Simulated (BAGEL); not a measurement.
# C2H4AlFO (SMILES C=C[O][AlH][F]): RI-MP2/def2-SVP (density fitting with qzvpp-jkfit)

Aim: the energy change on altering one bond length of C2H4AlFO at RI-MP2/def2-SVP (density fitting with qzvpp-jkfit), from 2 runs. 

Program for the calculation: BAGEL 1.2.2.

### Step 1. Starting point

C2H4AlFO has 9 atoms, charge 0, and is taken as a singlet. SMILES: `C=C[O][AlH][F]`. The coordinates come from a PBE0-D4/def2-TZVP relaxation. This is one conformer, not always the lowest.

Bond lengths: C1–C2 1.325 Å, C2–O3 1.346 Å, O3–Al4 1.684 Å, Al4–F5 1.640 Å, C1–H6 1.083 Å, C1–H7 1.081 Å, C2–H8 1.090 Å, Al4–H9 1.565 Å. Angles: C1–C2–O3 123.2°, C2–O3–Al4 137.8°, O3–Al4–F5 116.4°, C1–C2–H8 121.1°, O3–C2–H8 115.7°, C2–C1–H6 121.4°, C2–C1–H7 119.7°, O3–Al4–H9 123.2°, F5–Al4–H9 120.5°, H6–C1–H7 119.0°.

### Step 2. The energy at RI-MP2/def2-SVP (density fitting with qzvpp-jkfit)

The input, job.json:

```json
{ "bagel": [

{
  "title": "molecule",
  "basis": "svp",
  "df_basis": "qzvpp-jkfit",
  "angstrom": "true",
  "geometry": [
    { "atom": "C", "xyz": [   -1.562000,   -0.360100,    1.103900 ] },
    { "atom": "C", "xyz": [   -0.728000,   -0.312900,    0.075500 ] },
    { "atom": "O", "xyz": [    0.490300,    0.256500,    0.139600 ] },
    { "atom": "Al", "xyz": [    1.800800,    0.519300,   -0.884800 ] },
    { "atom": "F", "xyz": [    3.087600,    1.301600,   -0.235000 ] },
    { "atom": "H", "xyz": [   -1.297700,    0.065300,    2.064100 ] },
    { "atom": "H", "xyz": [   -2.527700,   -0.832200,    0.988500 ] },
    { "atom": "H", "xyz": [   -0.999000,   -0.743100,   -0.888800 ] },
    { "atom": "H", "xyz": [    1.824300,    0.059200,   -2.380300 ] }
  ]
},
{
  "title": "hf"
},
{
  "title": "mp2",
  "ncore": 9
}

]}
```

Launch:

```console
$ BAGEL_NUM_THREADS=1 BAGEL job.json > job.out
```

The program printed:

```text
* using 1 threads per process

  ===============================================================
  ===============================================================

  *** Geometry ***

  { "atom" : "C", "xyz" : [     -2.951752,     -0.680490,      2.086069 ] },
  { "atom" : "C", "xyz" : [     -1.375721,     -0.591295,      0.142674 ] },
  { "atom" : "O", "xyz" : [      0.926533,      0.484715,      0.263806 ] },
  { "atom" : "Al", "xyz" : [      3.403019,      0.981335,     -1.672030 ] },
  { "atom" : "F", "xyz" : [      5.834718,      2.459668,     -0.444086 ] },
  { "atom" : "H", "xyz" : [     -2.452298,      0.123399,      3.900584 ] },
  { "atom" : "H", "xyz" : [     -4.776661,     -1.572630,      1.867994 ] },
  { "atom" : "H", "xyz" : [     -1.887836,     -1.404255,     -1.679589 ] },
  { "atom" : "H", "xyz" : [      3.447427,      0.111872,     -4.498115 ] },

  Number of auxiliary basis functions:      504

  Since a DF basis is specified, we compute 2- and 3-index integrals:
    o Being stored without compression. Storage requirement is 0.036 GB

  Number of basis functions:       94
  Number of electrons      :       46

    * METHOD: MOLECULE                             0.22

  *** RHF ***

  === Nuclear Repulsion ===
   201.7230381558

      * DIIS with orbital gradients will be used.

  === RHF iteration (svp) ===
      0       -493.81831289          0.01975794           0.07
      1       -494.01096024          0.01261681           0.07
      2       -494.10571689          0.00154865           0.07
      3       -494.10756372          0.00051997           0.07
      4       -494.10776441          0.00012880           0.06
      5       -494.10777770          0.00004363           0.07
      6       -494.10778025          0.00002499           0.07
      7       -494.10778112          0.00000574           0.07
      8       -494.10778116          0.00000196           0.07
      9       -494.10778117          0.00000073           0.07
     10       -494.10778117          0.00000033           0.06
     11       -494.10778117          0.00000009           0.06
     12       -494.10778117          0.00000002           0.06
     13       -494.10778117          0.00000001           0.07
     14       -494.10778117          0.00000000           0.07
    * SCF iteration converged.

    * Permanent dipole moment:
           (    0.418042,     0.390892,     0.631570) a.u.

    * METHOD: HF                                   1.16

  *** RHF ***

  === Nuclear Repulsion ===
   201.7230381558

      * DIIS with orbital gradients will be used.

  === RHF iteration (svp) ===
      0       -494.10778117          0.00000000           0.06
    * SCF iteration converged.

    * Permanent dipole moment:
           (    0.418042,     0.390892,     0.631570) a.u.

  === DF-MP2 calculation ===

    * freezing 9 orbitals
    * 3-index integral transformation done
    * assembly done

      MP2 correlation energy:   -0.6913676752      0.05

      MP2 total energy:       -494.7991488440

    * METHOD: MP2                                  0.20

  ===============================================================
```

Wall time 1.7 s (1 thread of Arm Neoverse V2, shared host); peak memory 0.14 GiB.

### Step 3. The distorted shape, same level

The input, input.json:

```json
{ "bagel" : [

{
  "title" : "molecule",
  "basis" : "svp",
  "df_basis" : "qzvpp-jkfit",
  "angstrom" : true,
  "geometry" : [
    { "atom" : "C", "xyz" : [   -1.694140,   -0.572784,    0.623836 ] },
    { "atom" : "C", "xyz" : [   -0.860140,   -0.525584,   -0.404564 ] },
    { "atom" : "O", "xyz" : [    0.358160,    0.043816,   -0.340464 ] },
    { "atom" : "Al", "xyz" : [    1.668660,    0.306616,   -1.364864 ] },
    { "atom" : "F", "xyz" : [    2.955460,    1.088916,   -0.715064 ] },
    { "atom" : "H", "xyz" : [   -1.297700,    0.065300,    2.064100 ] },
    { "atom" : "H", "xyz" : [   -2.659840,   -1.044884,    0.508436 ] },
    { "atom" : "H", "xyz" : [   -1.131140,   -0.955784,   -1.368864 ] },
    { "atom" : "H", "xyz" : [    1.692160,   -0.153484,   -2.860364 ] }
  ]
},
{ "title" : "hf" },
{ "title" : "mp2", "ncore" : 9 }

]}
```

Launch:

```console
$ BAGEL_NUM_THREADS=1 BAGEL input.json > input.out
```

The program printed:

```text
* using 1 threads per process

  ===============================================================
  ===============================================================

  *** Geometry ***

  { "atom" : "C", "xyz" : [     -3.201461,     -1.082405,      1.178879 ] },
  { "atom" : "C", "xyz" : [     -1.625429,     -0.993210,     -0.764515 ] },
  { "atom" : "O", "xyz" : [      0.676824,      0.082800,     -0.643384 ] },
  { "atom" : "Al", "xyz" : [      3.153310,      0.579420,     -2.579219 ] },
  { "atom" : "F", "xyz" : [      5.585010,      2.057753,     -1.351275 ] },
  { "atom" : "H", "xyz" : [     -2.452298,      0.123399,      3.900584 ] },
  { "atom" : "H", "xyz" : [     -5.026369,     -1.974545,      0.960805 ] },
  { "atom" : "H", "xyz" : [     -2.137545,     -1.806170,     -2.586778 ] },
  { "atom" : "H", "xyz" : [      3.197719,     -0.290043,     -5.405305 ] },

  Number of auxiliary basis functions:      504

  Since a DF basis is specified, we compute 2- and 3-index integrals:
    o Being stored without compression. Storage requirement is 0.036 GB

  Number of basis functions:       94
  Number of electrons      :       46

    * METHOD: MOLECULE                             0.22

  *** RHF ***

  === Nuclear Repulsion ===
   200.1243604104

      * DIIS with orbital gradients will be used.

  === RHF iteration (svp) ===
      0       -493.72063507          0.01974155           0.07
      1       -493.91486051          0.01293013           0.06
      2       -494.01549528          0.00152264           0.06
      3       -494.01745033          0.00056358           0.07
      4       -494.01766887          0.00011458           0.07
      5       -494.01767962          0.00003429           0.07
      6       -494.01768068          0.00001304           0.07
      7       -494.01768090          0.00000282           0.07
      8       -494.01768091          0.00000130           0.07
      9       -494.01768091          0.00000053           0.07
     10       -494.01768091          0.00000024           0.06
     11       -494.01768091          0.00000011           0.07
     12       -494.01768091          0.00000002           0.07
     13       -494.01768091          0.00000001           0.06
     14       -494.01768091          0.00000000           0.07
    * SCF iteration converged.

    * Permanent dipole moment:
           (    0.424195,     0.442333,     0.783919) a.u.

    * METHOD: HF                                   1.15

  *** RHF ***

  === Nuclear Repulsion ===
   200.1243604104

      * DIIS with orbital gradients will be used.

  === RHF iteration (svp) ===
      0       -494.01768091          0.00000000           0.06
    * SCF iteration converged.

    * Permanent dipole moment:
           (    0.424195,     0.442333,     0.783919) a.u.

  === DF-MP2 calculation ===

    * freezing 9 orbitals
    * 3-index integral transformation done
    * assembly done

      MP2 correlation energy:   -0.6994049586      0.05

      MP2 total energy:       -494.7170858708

    * METHOD: MP2                                  0.20

  ===============================================================
```

It took 1.7 s on 1 thread of Arm Neoverse V2, shared host; peak memory 0.14 GiB.

### Step 4. Summary of results

At RI-MP2/def2-SVP (density fitting with qzvpp-jkfit), 9 core orbitals frozen:

| quantity | value |
| --- | --- |
| first shape: total energy | -494.79915 Eh |
| first shape: correlation energy (9 core orbitals frozen) | -691.4 mEh |
| distorted shape: total energy | -494.71709 Eh |
| distorted shape: correlation energy (9 core orbitals frozen) | -699.4 mEh |
| energy change with the C1–H6 bond stretched from 1.083 to 1.624 Å | 2.233 eV |

In words: With the C1–H6 bond stretched from 1.083 to 1.624 Å the energy rises by 2.23 eV (51 kcal/mol). The first shape isn't relaxed at this level, so the change isn't measured from a minimum.
